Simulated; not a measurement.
# CCSD/6-31G(d) (spherical functions) run of C4H10OS (diethyl sulfoxide)

Aim: the electronic atomisation energy of C4H10OS (diethyl sulfoxide) at CCSD/6-31G* (spherical functions), from 5 runs. 

The calculation is run with an electronic-structure code.

55 further runs of the same task are left out: 55 set aside as unsound or not needed. Runs told in other sessions of the task aren't counted.

### 1 The molecule

The species is C4H10OS (16 atoms), meant as a singlet with charge 0. SMILES: `CCS(=O)CC`. The coordinates come from a PBE0-D4/def2-TZVP relaxation. This is one conformer, not always the lowest.

Bond lengths: C1–C2 1.513 Å, C2–S3 1.817 Å, S3–O4 1.486 Å, S3–C5 1.810 Å, C5–C6 1.515 Å, C1–H7 1.092 Å, C1–H8 1.091 Å, C1–H9 1.092 Å, C2–H10 1.093 Å, C2–H11 1.094 Å, C5–H12 1.094 Å, C5–H13 1.092 Å, C6–H14 1.092 Å, C6–H15 1.092 Å, C6–H16 1.091 Å. Some angles: C1–C2–S3 113.8°, C2–S3–O4 107.0°, C2–S3–C5 98.3°, O4–S3–C5 106.7°, S3–C5–C6 109.2°, C1–C2–H10 110.9°, C1–C2–H11 113.6°, S3–C2–H10 103.3°, S3–C2–H11 106.9°, C2–C1–H7 110.2°.

### 2 A single-point energy at CCSD/6-31G(d) (spherical functions)

Input file input.yaml:

```yaml
crystal:
  periodic: [false, false, false]
  atoms:
    - {symbol: C, position_ang: [-0.123020, 0.241500, 2.156020]}
    - {symbol: C, position_ang: [0.469190, -0.914860, 1.380160]}
    - {symbol: S, position_ang: [-0.259830, -1.142400, -0.268340]}
    - {symbol: O, position_ang: [-1.728310, -0.972440, -0.119940]}
    - {symbol: C, position_ang: [0.362620, 0.371380, -1.040950]}
    - {symbol: C, position_ang: [-0.193760, 0.479470, -2.445930]}
    - {symbol: H, position_ang: [0.152180, 0.168120, 3.210080]}
    - {symbol: H, position_ang: [0.227550, 1.207140, 1.789040]}
    - {symbol: H, position_ang: [-1.212030, 0.218420, 2.081640]}
    - {symbol: H, position_ang: [0.263620, -1.865280, 1.879430]}
    - {symbol: H, position_ang: [1.551920, -0.842030, 1.242500]}
    - {symbol: H, position_ang: [1.454880, 0.306550, -1.032990]}
    - {symbol: H, position_ang: [0.046800, 1.214980, -0.423520]}
    - {symbol: H, position_ang: [0.137910, 1.406740, -2.917150]}
    - {symbol: H, position_ang: [0.134950, -0.355450, -3.069080]}
    - {symbol: H, position_ang: [-1.284680, 0.478150, -2.420960]}
basis:
  gaussian: {orbitals: 6-31G_st_-spherical.json}
correlation: {method: ccsd, frozen_orbitals: {C: 1, H: 0, O: 1, S: 5}}
accuracy: high
scf: {omitted_lower_state_checks: [cluster_reference, increment]}
```

The basis set 6-31G* is read from a file made from the Basis Set Exchange's data (not shown).

Launch:

```
$ dft run input.yaml --threads 1 --pin off --max-ram 3480MiB --events-out events.jsonl --progress --plain --runs-dir runs
```

Standard output:

```text
Warning: RAYON_NUM_THREADS=1 ignored (pool sized by the plan → 1); use --threads N
[... 12 lines left out ...]
10 core orbitals not correlated: weight in the atoms' cores, before any rotation towards them, 1.000 or more for the frozen orbitals, at most 0.000 for the correlated occupied ones
[... 24 lines left out ...]
Total energy: -17156.76633968 eV, -630.4995337092 hartree
Checks for a lower state left out: cluster_reference, increment
```

Wall time 32 s (1 thread of Intel Xeon 6975P-C (Granite Rapids), shared host); peak memory 0.99 GiB.

### 3 The C atom, same level

Input file molecule.yaml:

```yaml
basis:
  gaussian:
    orbitals: 6-31G_st_-spherical.json
crystal:
  periodic: [false, false, false]
  atoms:
    - {symbol: C, position_ang: [0.000000, 0.000000, 0.000000]}
magnetization:
  spin_polarized: true
  initial_magnetization: 2
correlation:
  method: ccsd
  frozen_orbitals: {C: 1}
accuracy: high
scf:
  omitted_lower_state_checks: [cluster_reference, increment]
```

The basis set 6-31G* is read from a file made from the Basis Set Exchange's data (not shown).

Run the same way, it converges to -37.75036 Eh (log not shown).

### 4 The H atom: a single-point energy at UHF/6-31G(d) (spherical functions)

Input file in.yaml:

```yaml
crystal:
  periodic: [false, false, false]
  atoms:
    - {symbol: H, position_ang: [0.000000, 0.000000, 0.000000]}
basis:
  gaussian: {orbitals: "6-31G*"}
accuracy: high
hamiltonian: {xc: hf}
magnetization: {spin_polarized: true, initial_magnetization: 1}
```

Run the same way, it converges to -0.49823 Eh (log not shown).

### 5 The O atom, same level

Input file in.yaml:

```yaml
crystal:
  periodic: [false, false, false]
  atoms:
    - {symbol: O, position_ang: [0.000000, 0.000000, 0.000000]}
basis:
  gaussian: {orbitals: 6-31G_st_-spherical.json}
magnetization: {spin_polarized: true, initial_magnetization: 2}
correlation: {method: ccsd, frozen_orbitals: {O: 1}}
accuracy: high
scf: {omitted_lower_state_checks: [cluster_reference, increment]}
```

The basis set 6-31G* is read from a file made from the Basis Set Exchange's data (not shown).

Run the same way, it converges to -74.89391 Eh (log not shown).

### 6 The S atom

Input file input.yaml:

```yaml
crystal:
  periodic: [false, false, false]
  atoms:
    - {symbol: S, position_ang: [0.000000, 0.000000, 0.000000]}
basis:
  gaussian:
    orbitals: 6-31G_st_-spherical.json
magnetization:
  spin_polarized: true
  initial_magnetization: 2
correlation:
  method: ccsd
  frozen_orbitals: {S: 5}
accuracy: high
scf:
  omitted_lower_state_checks: [cluster_reference, increment]
```

The basis set 6-31G* is read from a file made from the Basis Set Exchange's data (not shown).

Run the same way, it converges to -397.56856 Eh (log not shown).

### 7 Summary of results

At CCSD/6-31G* (spherical functions), 10 core orbitals frozen:

| quantity | value |
| --- | --- |
| molecule: total energy | -630.49953 Eh |
| molecule: correlation energy (10 core orbitals frozen) | -895.0 mEh |
| molecule: T1 diagnostic | 0.013 |
| C atom: total energy | -37.75036 Eh |
| C atom: correlation energy (1 core orbital frozen) | -69.8 mEh |
| C atom: ⟨S²⟩ of the reference determinant | 2.005 |
| C atom: T1 diagnostic | 0.006 |
| H atom: total energy | -0.49823 Eh |
| H atom: ⟨S²⟩ | 0.750 |
| O atom: total energy | -74.89391 Eh |
| O atom: correlation energy (1 core orbital frozen) | -110.7 mEh |
| O atom: ⟨S²⟩ of the reference determinant | 2.006 |
| O atom: T1 diagnostic | 0.005 |
| S atom: total energy | -397.56856 Eh |
| S atom: correlation energy (5 core orbitals frozen) | -93.9 mEh |
| S atom: ⟨S²⟩ of the reference determinant | 2.006 |
| S atom: T1 diagnostic | 0.006 |
| electronic atomisation energy | 55.873 eV |

In words: Taking the molecule apart into free atoms costs 55.87 eV (1288 kcal/mol), before zero-point energy and without spin-orbit coupling.
